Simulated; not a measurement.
# A Sr vacancy in rocksalt SrO, 63 atoms, charge −2, part 2 of 2

PAW. Earlier steps stand in the parts before.

## Step 4: Nudged elastic band for the jump

Input file in.yaml:

```yaml
crystal:
  lattice:
    - [10.245493, 0.000000, 0.000000]
    - [0.000000, 10.245493, 0.000000]
    - [0.000000, 0.000000, 10.245493]
  atoms:
    - { symbol: O, position: [0.249341, 0.000099, 0.000400] }
    - { symbol: O, position: [0.247811, 0.000065, 0.500416] }
    - { symbol: O, position: [0.247900, 0.500116, 0.000423] }
    - { symbol: O, position: [0.232802, 0.500036, 0.500479] }
    - { symbol: O, position: [0.751282, 0.000124, 0.000282] }
    - { symbol: O, position: [0.752565, 0.000195, 0.500245] }
    - { symbol: O, position: [0.752643, 0.500175, 0.000432] }
    - { symbol: O, position: [0.767553, 0.500211, 0.500432] }
    - { symbol: O, position: [0.000394, 0.249170, 0.000416] }
    - { symbol: O, position: [0.000170, 0.247716, 0.500398] }
    - { symbol: O, position: [0.000261, 0.751081, 0.000390] }
    - { symbol: O, position: [0.000112, 0.752468, 0.500334] }
    - { symbol: O, position: [0.500349, 0.247763, 0.000401] }
    - { symbol: O, position: [0.500216, 0.232699, 0.500434] }
    - { symbol: O, position: [0.500286, 0.752452, 0.000464] }
    - { symbol: O, position: [0.500153, 0.767428, 0.500425] }
    - { symbol: O, position: [0.000221, 0.000133, 0.249366] }
    - { symbol: O, position: [0.000343, 0.000131, 0.751348] }
    - { symbol: O, position: [0.000148, 0.500091, 0.248029] }
    - { symbol: O, position: [0.000322, 0.500114, 0.752737] }
    - { symbol: O, position: [0.500214, 0.000104, 0.247993] }
    - { symbol: O, position: [0.500332, 0.000139, 0.752677] }
    - { symbol: O, position: [0.500112, 0.500118, 0.233013] }
    - { symbol: O, position: [0.500318, 0.500121, 0.767695] }
    - { symbol: O, position: [0.250544, 0.250421, 0.250788] }
    - { symbol: O, position: [0.250692, 0.250427, 0.750100] }
    - { symbol: O, position: [0.250530, 0.749698, 0.250763] }
    - { symbol: O, position: [0.250680, 0.749705, 0.750040] }
    - { symbol: O, position: [0.749838, 0.250514, 0.250730] }
    - { symbol: O, position: [0.749986, 0.250600, 0.750012] }
    - { symbol: O, position: [0.749780, 0.749771, 0.250656] }
    - { symbol: O, position: [0.749935, 0.749838, 0.749988] }
    - { symbol: Sr, position: [0.000359, 0.000095, 0.000256] }
    - { symbol: Sr, position: [0.000251, 0.000059, 0.500287] }
    - { symbol: Sr, position: [0.000312, 0.500122, 0.000355] }
    - { symbol: Sr, position: [0.000208, 0.499987, 0.500300] }
    - { symbol: Sr, position: [0.500348, 0.000087, 0.000255] }
    - { symbol: Sr, position: [0.500253, 0.000075, 0.500279] }
    - { symbol: Sr, position: [0.500300, 0.500097, 0.000352] }
    - { symbol: Sr, position: [0.252258, 0.252025, 0.000400] }
    - { symbol: Sr, position: [0.257103, 0.256860, 0.500454] }
    - { symbol: Sr, position: [0.252180, 0.748173, 0.000304] }
    - { symbol: Sr, position: [0.257079, 0.743168, 0.500325] }
    - { symbol: Sr, position: [0.748487, 0.252035, 0.000338] }
    - { symbol: Sr, position: [0.743375, 0.256893, 0.500352] }
    - { symbol: Sr, position: [0.748428, 0.748185, 0.000299] }
    - { symbol: Sr, position: [0.743359, 0.743223, 0.500274] }
    - { symbol: Sr, position: [0.252142, 0.000069, 0.252224] }
    - { symbol: Sr, position: [0.252223, 0.000049, 0.748429] }
    - { symbol: Sr, position: [0.257113, 0.500070, 0.257241] }
    - { symbol: Sr, position: [0.257155, 0.500049, 0.743476] }
    - { symbol: Sr, position: [0.748403, 0.000084, 0.252131] }
    - { symbol: Sr, position: [0.748428, 0.000105, 0.748339] }
    - { symbol: Sr, position: [0.743343, 0.500092, 0.257218] }
    - { symbol: Sr, position: [0.743435, 0.500166, 0.743437] }
    - { symbol: Sr, position: [0.000289, 0.251960, 0.252196] }
    - { symbol: Sr, position: [0.000308, 0.251995, 0.748428] }
    - { symbol: Sr, position: [0.000233, 0.748108, 0.252191] }
    - { symbol: Sr, position: [0.000308, 0.748134, 0.748365] }
    - { symbol: Sr, position: [0.500235, 0.256886, 0.257276] }
    - { symbol: Sr, position: [0.500315, 0.256887, 0.743573] }
    - { symbol: Sr, position: [0.500199, 0.743268, 0.257063] }
    - { symbol: Sr, position: [0.500300, 0.743156, 0.743401] }
  symmetry: { detect: false }
kpoints:
  mp_grid: { grid: [1, 1, 1], shift: [0.25, 0.25, 0.25] }
hamiltonian:
  xc: pbesol
total_charge: -2
scf:
  occupations: { method: fermi_dirac, width: 0.01 }
neb:
  images: 5
  f_tol: 0.06
  max_iterations: 90
  relax_end_points: true
  final_atoms:
    - { symbol: O, position: [0.249341, 0.000099, 0.000400] }
    - { symbol: O, position: [0.247811, 0.000065, 0.500416] }
    - { symbol: O, position: [0.247900, 0.500116, 0.000423] }
    - { symbol: O, position: [0.232802, 0.500036, 0.500479] }
    - { symbol: O, position: [0.751282, 0.000124, 0.000282] }
    - { symbol: O, position: [0.752565, 0.000195, 0.500245] }
    - { symbol: O, position: [0.752643, 0.500175, 0.000432] }
    - { symbol: O, position: [0.767553, 0.500211, 0.500432] }
    - { symbol: O, position: [0.000394, 0.249170, 0.000416] }
    - { symbol: O, position: [0.000170, 0.247716, 0.500398] }
    - { symbol: O, position: [0.000261, 0.751081, 0.000390] }
    - { symbol: O, position: [0.000112, 0.752468, 0.500334] }
    - { symbol: O, position: [0.500349, 0.247763, 0.000401] }
    - { symbol: O, position: [0.500216, 0.232699, 0.500434] }
    - { symbol: O, position: [0.500286, 0.752452, 0.000464] }
    - { symbol: O, position: [0.500153, 0.767428, 0.500425] }
    - { symbol: O, position: [0.000221, 0.000133, 0.249366] }
    - { symbol: O, position: [0.000343, 0.000131, 0.751348] }
    - { symbol: O, position: [0.000148, 0.500091, 0.248029] }
    - { symbol: O, position: [0.000322, 0.500114, 0.752737] }
    - { symbol: O, position: [0.500214, 0.000104, 0.247993] }
    - { symbol: O, position: [0.500332, 0.000139, 0.752677] }
    - { symbol: O, position: [0.500112, 0.500118, 0.233013] }
    - { symbol: O, position: [0.500318, 0.500121, 0.767695] }
    - { symbol: O, position: [0.250544, 0.250421, 0.250788] }
    - { symbol: O, position: [0.250692, 0.250427, 0.750100] }
    - { symbol: O, position: [0.250530, 0.749698, 0.250763] }
    - { symbol: O, position: [0.250680, 0.749705, 0.750040] }
    - { symbol: O, position: [0.749838, 0.250514, 0.250730] }
    - { symbol: O, position: [0.749986, 0.250600, 0.750012] }
    - { symbol: O, position: [0.749780, 0.749771, 0.250656] }
    - { symbol: O, position: [0.749935, 0.749838, 0.749988] }
    - { symbol: Sr, position: [0.000359, 0.000095, 0.000256] }
    - { symbol: Sr, position: [0.000251, 0.000059, 0.500287] }
    - { symbol: Sr, position: [0.000312, 0.500122, 0.000355] }
    - { symbol: Sr, position: [0.000208, 0.499987, 0.500300] }
    - { symbol: Sr, position: [0.500348, 0.000087, 0.000255] }
    - { symbol: Sr, position: [0.500253, 0.000075, 0.500279] }
    - { symbol: Sr, position: [0.500300, 0.500097, 0.000352] }
    - { symbol: Sr, position: [0.252258, 0.252025, 0.000400] }
    - { symbol: Sr, position: [0.257103, 0.256860, 0.500454] }
    - { symbol: Sr, position: [0.252180, 0.748173, 0.000304] }
    - { symbol: Sr, position: [0.257079, 0.743168, 0.500325] }
    - { symbol: Sr, position: [0.748487, 0.252035, 0.000338] }
    - { symbol: Sr, position: [0.743375, 0.256893, 0.500352] }
    - { symbol: Sr, position: [0.748428, 0.748185, 0.000299] }
    - { symbol: Sr, position: [0.743359, 0.743223, 0.500274] }
    - { symbol: Sr, position: [0.252142, 0.000069, 0.252224] }
    - { symbol: Sr, position: [0.252223, 0.000049, 0.748429] }
    - { symbol: Sr, position: [0.500000, 0.500000, 0.500000] }
    - { symbol: Sr, position: [0.257155, 0.500049, 0.743476] }
    - { symbol: Sr, position: [0.748403, 0.000084, 0.252131] }
    - { symbol: Sr, position: [0.748428, 0.000105, 0.748339] }
    - { symbol: Sr, position: [0.743343, 0.500092, 0.257218] }
    - { symbol: Sr, position: [0.743435, 0.500166, 0.743437] }
    - { symbol: Sr, position: [0.000289, 0.251960, 0.252196] }
    - { symbol: Sr, position: [0.000308, 0.251995, 0.748428] }
    - { symbol: Sr, position: [0.000233, 0.748108, 0.252191] }
    - { symbol: Sr, position: [0.000308, 0.748134, 0.748365] }
    - { symbol: Sr, position: [0.500235, 0.256886, 0.257276] }
    - { symbol: Sr, position: [0.500315, 0.256887, 0.743573] }
    - { symbol: Sr, position: [0.500199, 0.743268, 0.257063] }
    - { symbol: Sr, position: [0.500300, 0.743156, 0.743401] }
```

Command:

```
$ dft run in.yaml --threads 8 --pin off --max-ram 118750MiB --runs-dir r --events-out ev --progress --plain --backend cuda --devices 0, --max-vram 170GiB
```

From the report of the run (the log itself wasn't saved):

```csv
item,value
plane waves,21079
k points,1
bands,315
electrons,504
SCF iterations of the last step,7
free energy (eV),-126278.7313
E at zero smearing (eV),-126278.7313
Fermi energy (eV),9.540
largest force (eV/Å),0.010 on atom 55
```

Run time: 30 s. Hardware: 1 × NVIDIA GB200 with 8 threads of Arm Neoverse-V2, shared host; peak host memory 2.4 GiB.

The converged band, image by image:

```csv
image,path (Å),energy (eV),Sr50: x,y,z (Å)
0,0.00,0.000,2.637,5.124,2.638
1,0.68,0.450,2.999,5.037,2.999
2,1.35,1.390,3.403,4.835,3.404
3,2.03,1.764,3.842,4.651,3.843
4,2.71,1.391,4.284,4.832,4.284
5,3.39,0.452,4.689,5.036,4.690
6,4.06,0.000,5.052,5.123,5.053
```

At the highest image the nearest atoms to Sr50 are O4 at 2.24 Å, O23 at 2.24 Å, O25 at 2.63 Å, O14 at 2.63 Å, Sr41 at 2.99 Å.

The barrier read from these images is 1.76 eV, at the single k point (¼, ¼, ¼) in a cell of 63 atoms; the order of the top was left open.

## Step 5: HSE06 single point

Input file in.yaml:

```yaml
crystal:
  lattice:
    - [10.245493, 0.000000, 0.000000]
    - [0.000000, 10.245493, 0.000000]
    - [0.000000, 0.000000, 10.245493]
  atoms:
    - { symbol: O, position: [0.250955, 0.002759, 0.003526] }
    - { symbol: O, position: [0.244663, 0.000834, 0.505838] }
    - { symbol: O, position: [0.249587, 0.499892, 0.986264] }
    - { symbol: O, position: [0.226574, 0.513058, 0.523908] }
    - { symbol: O, position: [0.751910, 0.000375, 0.998599] }
    - { symbol: O, position: [0.746972, 0.002856, 0.499539] }
    - { symbol: O, position: [0.754639, 0.499163, 0.995876] }
    - { symbol: O, position: [0.764249, 0.499915, 0.500916] }
    - { symbol: O, position: [0.002771, 0.249629, 0.002841] }
    - { symbol: O, position: [0.996993, 0.247245, 0.501900] }
    - { symbol: O, position: [0.001895, 0.750966, 0.001980] }
    - { symbol: O, position: [0.996073, 0.753682, 0.500977] }
    - { symbol: O, position: [0.501816, 0.247254, 0.997076] }
    - { symbol: O, position: [0.486980, 0.251554, 0.487060] }
    - { symbol: O, position: [0.500884, 0.753707, 0.996148] }
    - { symbol: O, position: [0.495180, 0.766322, 0.495267] }
    - { symbol: O, position: [0.003446, 0.002767, 0.251054] }
    - { symbol: O, position: [0.998516, 0.000376, 0.751995] }
    - { symbol: O, position: [0.986174, 0.499888, 0.249681] }
    - { symbol: O, position: [0.995784, 0.499161, 0.754743] }
    - { symbol: O, position: [0.505746, 0.000855, 0.244753] }
    - { symbol: O, position: [0.499456, 0.002873, 0.747052] }
    - { symbol: O, position: [0.523822, 0.513158, 0.226653] }
    - { symbol: O, position: [0.500819, 0.499929, 0.764345] }
    - { symbol: O, position: [0.263361, 0.251523, 0.263442] }
    - { symbol: O, position: [0.248587, 0.247249, 0.753499] }
    - { symbol: O, position: [0.255301, 0.766248, 0.255398] }
    - { symbol: O, position: [0.249582, 0.753694, 0.754497] }
    - { symbol: O, position: [0.753412, 0.247271, 0.248689] }
    - { symbol: O, position: [0.747639, 0.249684, 0.747734] }
    - { symbol: O, position: [0.754417, 0.753719, 0.249674] }
    - { symbol: O, position: [0.748574, 0.750996, 0.748656] }
    - { symbol: Sr, position: [0.002196, 0.999475, 0.002282] }
    - { symbol: Sr, position: [0.993221, 0.997292, 0.500906] }
    - { symbol: Sr, position: [0.005580, 0.500976, 0.005668] }
    - { symbol: Sr, position: [0.999515, 0.501221, 0.497583] }
    - { symbol: Sr, position: [0.500820, 0.997295, 0.993288] }
    - { symbol: Sr, position: [0.499684, 0.002209, 0.499781] }
    - { symbol: Sr, position: [0.497495, 0.501211, 0.999601] }
    - { symbol: Sr, position: [0.252971, 0.259898, 0.007793] }
    - { symbol: Sr, position: [0.239042, 0.234337, 0.511498] }
    - { symbol: Sr, position: [0.252953, 0.740975, 0.009228] }
    - { symbol: Sr, position: [0.250111, 0.751487, 0.500357] }
    - { symbol: Sr, position: [0.752715, 0.253275, 0.997828] }
    - { symbol: Sr, position: [0.742723, 0.259846, 0.497556] }
    - { symbol: Sr, position: [0.750224, 0.746182, 0.000247] }
    - { symbol: Sr, position: [0.741231, 0.740945, 0.497554] }
    - { symbol: Sr, position: [0.250663, 0.002208, 0.250764] }
    - { symbol: Sr, position: [0.249588, 0.997272, 0.757278] }
    - { symbol: Sr, position: [0.375038, 0.453991, 0.375102] }
    - { symbol: Sr, position: [0.252970, 0.501250, 0.750989] }
    - { symbol: Sr, position: [0.757202, 0.997280, 0.249669] }
    - { symbol: Sr, position: [0.748193, 0.999502, 0.748277] }
    - { symbol: Sr, position: [0.750895, 0.501244, 0.253069] }
    - { symbol: Sr, position: [0.744840, 0.500972, 0.744923] }
    - { symbol: Sr, position: [0.007717, 0.259898, 0.253044] }
    - { symbol: Sr, position: [0.997733, 0.253276, 0.752800] }
    - { symbol: Sr, position: [0.009127, 0.740974, 0.253041] }
    - { symbol: Sr, position: [0.000165, 0.746177, 0.750321] }
    - { symbol: Sr, position: [0.511413, 0.234290, 0.239140] }
    - { symbol: Sr, position: [0.497467, 0.259856, 0.742807] }
    - { symbol: Sr, position: [0.500268, 0.751498, 0.250200] }
    - { symbol: Sr, position: [0.497469, 0.740938, 0.741330] }
  symmetry: { detect: false }
kpoints:
  mp_grid: { grid: [1, 1, 1], shift: [0.25, 0.25, 0.25] }
hamiltonian:
  xc: hse06
total_charge: -2
scf:
  occupations: { method: fermi_dirac, width: 0.01 }
output:
  forces: true
  eigenvalues: true
  populations: true
  charged_corrections: { epsilon: 14.5 }
  eigenstates: { kpoints: [[0.25, 0.25, 0.25]], e_range: [-6.0, 6.0], localisation: true }
```

Command:

```
$ dft run in.yaml --threads 8 --pin off --max-ram 118750MiB --runs-dir r --events-out ev --progress --plain --backend cuda --devices 0, --max-vram 170GiB
```

Only the run's report was kept, not its log:

```csv
item,value
plane waves,21079
k points,1
bands,315
electrons,504
SCF iterations,16
outer exchange loops,2
free energy (eV),-128171.4485
E at zero smearing (eV),-128171.4485
Fermi energy (eV),9.440
largest force (eV/Å),0.102 on atom 23
monopole term (eV),0.550
```

Run time: 13 s. Hardware: 1 × NVIDIA GB200 with 8 threads of Arm Neoverse-V2, shared host; peak host memory 3.2 GiB.

Spacing of the frontier levels at the single k point (¼, ¼, ¼): 5.18 eV (6.848 to 12.032 eV).

Frontier states and how far they spread:

```csv
level (eV),spin,filling,atoms sharing it,main element,its share,largest atom
-0.29,both,2.00,10.1,O,0.91,O7 (0.15)
-0.25,both,2.00,12.2,O,0.92,O8 (0.14)
-0.11,both,2.00,10.8,O,0.92,O3 (0.13)
-0.06,both,2.00,7.4,O,0.92,O8 (0.18)
0.00,both,2.00,9.1,O,0.91,O4 (0.16)
5.18,both,0.00,46.5,Sr,0.63,–
5.26,both,0.00,56.1,Sr,0.62,–
5.28,both,0.00,53.9,Sr,0.63,–
```

## Step 6: What came out

The summary covers parts 1 to 2.

| level | time | top filled to lowest empty (eV) |
| --- | --- | --- |
| PBEsol, relaxation | 3.6 s (GPU) | 3.47 |
| HSE06 | 14 s (GPU) | 5.06 |
| HSE06, at the band's top | 13 s (GPU) | 5.18 |

```
                   quantity                             value
                 relaxation  4 recorded steps, 2.07 eV gained
              largest shift                      0.22 Å (O23)
barrier forwards, backwards                     1.76, 1.76 eV
                       jump                      Sr by 3.42 Å
            band iterations                                18
    top less start by HSE06                           1.90 eV
```

The relaxation lowers the energy by 2.07 eV; the largest shift is 0.22 Å (O23). The PBEsol barrier is 1.76 eV forwards and 1.76 eV back, about 68 times kT at 300 K, without charge corrections. The cell's size and k points aren't converged for it. The program's check left the order of the top open. On the same two geometries HSE06 gives 1.90 eV. At the same k points, PBEsol gives a spacing 1.59 eV smaller than the 5.06 eV of HSE06. In a defect cell this spacing can involve defect levels, so it need not be the gap.
